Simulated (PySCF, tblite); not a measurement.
# C10H12O: Lewis adducts, part 3 of 3

tblite 0.8.0 and PySCF 2.14.0. Atoms count from 0.

## (13) Single point (C₁₀H₁₂FO−): wB97X-D3(BJ)/ma-def2-SVP

Geometry: PBE0-D3(BJ)/ma-def2-SVP.

Job settings and geometry (Å):

```
{"job": {"kind": "sp", "xc": "wB97X", "basis": "ma-def2-SVP", "d3": "d3bj", "grid": 2}, "charge": -1, "multiplicity": 1}
C      3.807567    -0.056794     0.580175
C      2.344583     0.340022     0.457150
C      1.417548    -0.838380     0.155890
C     -0.029650    -0.440955     0.038488
C     -0.579344    -0.067397    -1.194617
C     -1.905396     0.353389    -1.290131
C     -2.722877     0.412948    -0.159667
C     -4.196417     0.833105    -0.233957
O     -4.895759     0.675773     0.796176
C     -2.182564     0.032148     1.068555
C     -0.855691    -0.382640     1.168471
H      4.451324     0.812432     0.789506
H      3.957806    -0.785119     1.394460
H      4.173979    -0.525224    -0.348543
H      2.005543     0.828642     1.386520
H      2.223336     1.097157    -0.336332
H      1.532243    -1.595027     0.952827
H      1.748659    -1.323295    -0.779940
H      0.046273    -0.109305    -2.093834
H     -2.323350     0.649952    -2.257336
H     -4.619169     0.496655    -1.225402
H     -2.856234     0.068667     1.930237
H     -0.448588    -0.680290     2.142123
F     -4.010615     2.357590    -0.641492
```

Standard output:

```text
coarse grid: 20472 points
cycle   1  E = -562.9353625910  dE =  2.078e+00  |g| = 9.994e-01  |ddm| = 1.184e+01
cycle   2  E = -562.8741299438  dE =  6.123e-02  |g| = 1.261e+00  |ddm| = 3.310e+01
cycle   3  E = -563.1543109667  dE = -2.802e-01  |g| = 8.957e-02  |ddm| = 2.563e+01
cycle   4  E = -563.1553181132  dE = -1.007e-03  |g| = 7.640e-02  |ddm| = 7.518e-01
cycle   5  E = -563.1564433948  dE = -1.125e-03  |g| = 1.203e-02  |ddm| = 6.260e-01
cycle   6  E = -563.1564792161  dE = -3.582e-05  |g| = 4.419e-03  |ddm| = 1.603e-01
cycle   7  E = -563.1564851761  dE = -5.960e-06  |g| = 1.040e-03  |ddm| = 8.067e-02
final grid: 199360 points
cycle   8  E = -563.2358226304  dE = -2.969e-05  |g| = 7.261e-03  |ddm| = 2.055e-01
cycle   9  E = -563.2358167128  dE =  5.918e-06  |g| = 9.558e-03  |ddm| = 9.328e-02
cycle  10  E = -563.2358323478  dE = -1.564e-05  |g| = 4.740e-04  |ddm| = 5.433e-02
cycle  11  E = -563.2358324159  dE = -6.811e-08  |g| = 2.053e-04  |ddm| = 3.388e-03
cycle  12  E = -563.2358324346  dE = -1.869e-08  |g| = 5.967e-05  |ddm| = 2.643e-03
cycle  13  E = -563.2358324367  dE = -2.104e-09  |g| = 3.435e-05  |ddm| = 7.128e-04
converged SCF energy = -563.2358324367
```

Wall time 39 s (1 thread of Arm Neoverse V1, shared host); peak memory 1.4 GiB.

## (14) Lewis adducts: wB97X-D3(BJ)/ma-def2-SVP

This step combines the energies above: geometries from PBE0-D3(BJ)/ma-def2-SVP, zero-point and thermal terms from GFN2-xTB.

Job settings and geometry (Å):

```
{"job": {"kind": "la", "atoms": [7], "partners": ["H-", "F-"], "geom": {"xc": "PBE0", "basis": "ma-def2-SVP", "d3": "d3bj", "grid": 1}, "level": {"xc": "wB97X", "basis": "ma-def2-SVP", "d3": "d3bj"}}, "charge": 0, "multiplicity": 1}
C      3.788849    -0.055446     0.465390
C      2.322120     0.334823     0.378467
C      1.401168    -0.859764     0.114737
C     -0.046269    -0.467214     0.029096
C     -0.619356    -0.103304    -1.196009
C     -1.947491     0.305390    -1.265517
C     -2.731829     0.357470    -0.108371
C     -4.141662     0.783272    -0.197756
O     -4.905168     0.852486     0.735612
C     -2.167367    -0.003285     1.122890
C     -0.841698    -0.408880     1.185348
H      4.427715     0.821604     0.648802
H      3.966002    -0.772280     1.283062
H      4.133838    -0.528238    -0.468102
H      2.007274     0.830997     1.312143
H      2.176608     1.081310    -0.420733
H      1.534871    -1.604003     0.917322
H      1.706753    -1.352388    -0.823158
H     -0.014525    -0.146494    -2.105866
H     -2.388309     0.583548    -2.227554
H     -4.480740     1.051037    -1.231096
H     -2.792492     0.037963     2.018075
H     -0.406050    -0.694466     2.146926
```

Output (the driver's rows laid out field by field):

```text
Lewis adducts, wB97X-D3(BJ)/ma-def2-SVP // PBE0-D3(BJ)/ma-def2-SVP

row 1
  formula                 C10H13O
  charge                  -1
  multiplicity            1
  smiles                  CCCc1ccc(C[O-])cc1
  kept                    yes
  pieces                  1
  point_group             C1
  partner                 H-
  start_atom              7
  bound_to                7 C 1.145
  nearest                 7 C 1.145
  parent_bonds_kept       yes
  electronic              181.24
  enthalpy                169.47
  free_energy             138.98
  partner_charge          0.013

row 2
  formula                 C10H12FO
  charge                  -1
  multiplicity            1
  smiles                  CCCc1ccc(C=O)cc1.[F-]
  kept                    no
  pieces                  2
  point_group             C1
  partner                 F-
  start_atom              7
  nearest                 7 C 1.589
  parent_bonds_kept       yes
  electronic              100.58
  enthalpy                100.43
  free_energy             65.22
  partner_charge          -0.552
```

Wall time 14 min (1 thread of Arm Neoverse V1, shared host); peak memory 0.41 GiB.

Some single points behind these values are not shown above.

Energy given off on binding (kJ/mol, gas phase, 298 K for the thermal columns):

```
partner  nearest atom  electronic  enthalpy  free energy
     H-    C7, 1.15 Å       181.2     169.5        139.0
     F-    C7, 1.59 Å       100.6     100.4         65.2
```

## (15) Single point (C₁₀H₁₃O−): wB97X-D3(BJ)/def2-SV(P)

Geometry: PBE0-D3(BJ)/ma-def2-SVP.

Job settings and geometry (Å):

```
{"job": {"kind": "sp", "xc": "wB97X", "basis": "def2-SV(P)", "d3": "d3bj", "grid": 2}, "charge": -1, "multiplicity": 1}
C      3.822964    -0.096228     0.479136
C      2.363543     0.323951     0.387290
C      1.410029    -0.839571     0.109863
C     -0.034855    -0.423777     0.026295
C     -0.587642     0.029712    -1.181941
C     -1.910701     0.464059    -1.244901
C     -2.730642     0.461613    -0.110188
C     -4.201033     0.911160    -0.128370
O     -4.839971     0.837936     1.019847
C     -2.182372     0.011567     1.092767
C     -0.857136    -0.423466     1.159455
H      4.485698     0.762530     0.673206
H      3.978851    -0.825811     1.291331
H      4.161860    -0.572403    -0.456214
H      2.052892     0.819786     1.322617
H      2.238051     1.081503    -0.405194
H      1.532238    -1.596702     0.905070
H      1.714323    -1.331605    -0.831898
H      0.033390     0.034985    -2.086078
H     -2.327239     0.809302    -2.199671
H     -4.644598     0.293172    -0.983951
H     -2.865126     0.023062     1.950090
H     -0.446711    -0.778178     2.113114
H     -4.147868     1.951253    -0.603179
```

Standard output:

```text
coarse grid: 20008 points
cycle   1  E = -463.6834509642  dE =  2.083e+00  |g| = 9.525e-01  |ddm| = 5.432e+00
cycle   2  E = -463.4751815250  dE =  2.083e-01  |g| = 1.410e+00  |ddm| = 4.478e+00
cycle   3  E = -463.8896084960  dE = -4.144e-01  |g| = 1.277e-01  |ddm| = 3.079e+00
cycle   4  E = -463.8936988310  dE = -4.090e-03  |g| = 5.347e-02  |ddm| = 3.483e-01
cycle   5  E = -463.8945984396  dE = -8.996e-04  |g| = 1.066e-02  |ddm| = 9.928e-02
cycle   6  E = -463.8946658123  dE = -6.737e-05  |g| = 5.200e-03  |ddm| = 3.442e-02
cycle   7  E = -463.8946857074  dE = -1.990e-05  |g| = 1.792e-03  |ddm| = 1.551e-02
cycle   8  E = -463.8946911133  dE = -5.406e-06  |g| = 8.137e-04  |ddm| = 1.073e-02
final grid: 193128 points
cycle   9  E = -463.9587321979  dE = -2.558e-05  |g| = 5.294e-03  |ddm| = 3.827e-02
cycle  10  E = -463.9587314598  dE =  7.381e-07  |g| = 6.014e-03  |ddm| = 1.637e-02
cycle  11  E = -463.9587381701  dE = -6.710e-06  |g| = 4.051e-04  |ddm| = 8.917e-03
cycle  12  E = -463.9587382282  dE = -5.817e-08  |g| = 1.945e-04  |ddm| = 9.083e-04
cycle  13  E = -463.9587382478  dE = -1.954e-08  |g| = 6.055e-05  |ddm| = 5.051e-04
cycle  14  E = -463.9587382507  dE = -2.905e-09  |g| = 3.244e-05  |ddm| = 1.839e-04
converged SCF energy = -463.9587382507
```

Run time: 18 s. Hardware: 1 thread of Arm Neoverse V1, shared host; peak memory 0.98 GiB.

Energy -463.958738 Eh. This run belongs to a set with a faulty input, which the set's summary names.

## (16) Single point (C10H12FO−): wB97X-D3(BJ)/def2-SV(P)

Geometry: PBE0-D3(BJ)/ma-def2-SVP.

Job settings and geometry (Å):

```
{"job": {"kind": "sp", "xc": "wB97X", "basis": "def2-SV(P)", "d3": "d3bj", "grid": 2}, "charge": -1, "multiplicity": 1}
C      3.807567    -0.056794     0.580175
C      2.344583     0.340022     0.457150
C      1.417548    -0.838380     0.155890
C     -0.029650    -0.440955     0.038488
C     -0.579344    -0.067397    -1.194617
C     -1.905396     0.353389    -1.290131
C     -2.722877     0.412948    -0.159667
C     -4.196417     0.833105    -0.233957
O     -4.895759     0.675773     0.796176
C     -2.182564     0.032148     1.068555
C     -0.855691    -0.382640     1.168471
H      4.451324     0.812432     0.789506
H      3.957806    -0.785119     1.394460
H      4.173979    -0.525224    -0.348543
H      2.005543     0.828642     1.386520
H      2.223336     1.097157    -0.336332
H      1.532243    -1.595027     0.952827
H      1.748659    -1.323295    -0.779940
H      0.046273    -0.109305    -2.093834
H     -2.323350     0.649952    -2.257336
H     -4.619169     0.496655    -1.225402
H     -2.856234     0.068667     1.930237
H     -0.448588    -0.680290     2.142123
F     -4.010615     2.357590    -0.641492
```

Standard output:

```text
coarse grid: 20472 points
cycle   1  E = -562.8486669944  dE =  2.141e+00  |g| = 1.062e+00  |ddm| = 5.460e+00
cycle   2  E = -562.8212640132  dE =  2.740e-02  |g| = 1.232e+00  |ddm| = 3.244e+00
cycle   3  E = -563.0842128753  dE = -2.629e-01  |g| = 1.058e-01  |ddm| = 1.797e+00
cycle   4  E = -563.0859486226  dE = -1.736e-03  |g| = 7.019e-02  |ddm| = 2.392e-01
cycle   5  E = -563.0869512791  dE = -1.003e-03  |g| = 1.256e-02  |ddm| = 8.806e-02
cycle   6  E = -563.0869911418  dE = -3.986e-05  |g| = 3.729e-03  |ddm| = 2.483e-02
cycle   7  E = -563.0869962886  dE = -5.147e-06  |g| = 1.183e-03  |ddm| = 9.497e-03
final grid: 199360 points
cycle   8  E = -563.1662000810  dE = -2.663e-05  |g| = 6.710e-03  |ddm| = 3.876e-02
cycle   9  E = -563.1661967215  dE =  3.360e-06  |g| = 8.248e-03  |ddm| = 1.699e-02
cycle  10  E = -563.1662084635  dE = -1.174e-05  |g| = 4.555e-04  |ddm| = 9.358e-03
cycle  11  E = -563.1662085254  dE = -6.183e-08  |g| = 2.077e-04  |ddm| = 9.099e-04
cycle  12  E = -563.1662085434  dE = -1.808e-08  |g| = 7.107e-05  |ddm| = 4.689e-04
cycle  13  E = -563.1662085458  dE = -2.381e-09  |g| = 3.293e-05  |ddm| = 1.512e-04
converged SCF energy = -563.1662085458
```

It took 22 s on 1 thread of Arm Neoverse V1, shared host; peak memory 1 GiB.

Energy -563.166209 Eh. This run belongs to a set with a faulty input, which the set's summary names.

## (17) Lewis adducts: wB97X-D3(BJ)/ma-def2-SVP

This step combines the energies above: geometries from PBE0-D3(BJ)/ma-def2-SVP, zero-point and thermal terms from GFN2-xTB.

Job settings and geometry (Å):

```
{"job": {"kind": "la", "atoms": [7], "partners": ["H-", "F-"], "geom": {"xc": "PBE0", "basis": "ma-def2-SVP", "d3": "d3bj", "grid": 1}, "level": {"xc": "wB97X", "basis": "ma-def2-SVP", "d3": "d3bj", "basis_products": "def2-SV(P)"}}, "charge": 0, "multiplicity": 1}
C      3.788849    -0.055446     0.465390
C      2.322120     0.334823     0.378467
C      1.401168    -0.859764     0.114737
C     -0.046269    -0.467214     0.029096
C     -0.619356    -0.103304    -1.196009
C     -1.947491     0.305390    -1.265517
C     -2.731829     0.357470    -0.108371
C     -4.141662     0.783272    -0.197756
O     -4.905168     0.852486     0.735612
C     -2.167367    -0.003285     1.122890
C     -0.841698    -0.408880     1.185348
H      4.427715     0.821604     0.648802
H      3.966002    -0.772280     1.283062
H      4.133838    -0.528238    -0.468102
H      2.007274     0.830997     1.312143
H      2.176608     1.081310    -0.420733
H      1.534871    -1.604003     0.917322
H      1.706753    -1.352388    -0.823158
H     -0.014525    -0.146494    -2.105866
H     -2.388309     0.583548    -2.227554
H     -4.480740     1.051037    -1.231096
H     -2.792492     0.037963     2.018075
H     -0.406050    -0.694466     2.146926
```

Output (the driver's rows laid out field by field):

```text
Lewis adducts, wB97X-D3(BJ)/ma-def2-SVP // PBE0-D3(BJ)/ma-def2-SVP

row 1
  formula                 C10H13O
  charge                  -1
  multiplicity            1
  smiles                  CCCc1ccc(C[O-])cc1
  kept                    yes
  pieces                  1
  point_group             C1
  partner                 H-
  start_atom              7
  bound_to                7 C 1.145
  nearest                 7 C 1.145
  parent_bonds_kept       yes
  electronic              140.38
  enthalpy                128.62
  free_energy             98.12
  partner_charge          -0.01

row 2
  formula                 C10H12FO
  charge                  -1
  multiplicity            1
  smiles                  CCCc1ccc(C=O)cc1.[F-]
  kept                    no
  pieces                  2
  point_group             C1
  partner                 F-
  start_atom              7
  nearest                 7 C 1.589
  parent_bonds_kept       yes
  electronic              149.14
  enthalpy                148.99
  free_energy             113.78
  partner_charge          -0.527
```

Run time: 71 s. Hardware: 1 thread of Arm Neoverse V1, shared host; peak memory 0.44 GiB.

Some single points behind these values are not shown above.

What is wrong: the input is at fault (the products take a smaller basis than the parent), so its values are no properties of the molecule.

## (18) Results

What follows sums up all 3 parts.

| quantity | value |
| --- | --- |
| strongest single infrared mode (GFN2-xTB) | 1741 cm⁻¹, 435 km/mol |
| zero-point energy (GFN2-xTB) | 119.1 kcal/mol |
| point group | C1 |
| rotational constants (main isotopes) | 3.74, 0.46, 0.43 GHz |
| binding enthalpy (−ΔH), H- (wB97X-D3(BJ)/ma-def2-SVP) | 169.5 kJ/mol |
| binding enthalpy (−ΔH), F- (wB97X-D3(BJ)/ma-def2-SVP) | 100.4 kJ/mol |
| runs | 0 failed, 1 ended on unsound input |

What this shows: No mode is imaginary among the 63: a minimum at this level. The strongest single mode, at 1741 cm⁻¹, moves mainly C7 and O8. Unscaled tight-binding wavenumbers are off by several per cent, some by more. Its intensities can rank the bands wrongly. Over 3 steps the energy fell by 0.060 eV; of the close pairs, C0–H13 changed most, 1.088 to 1.102 Å (PBE0/ma-def2-SVP). At wB97X-D3(BJ)/ma-def2-SVP the binding enthalpy (−ΔH) runs from 100.4 kJ/mol (F-) to 169.5 kJ/mol (H-).
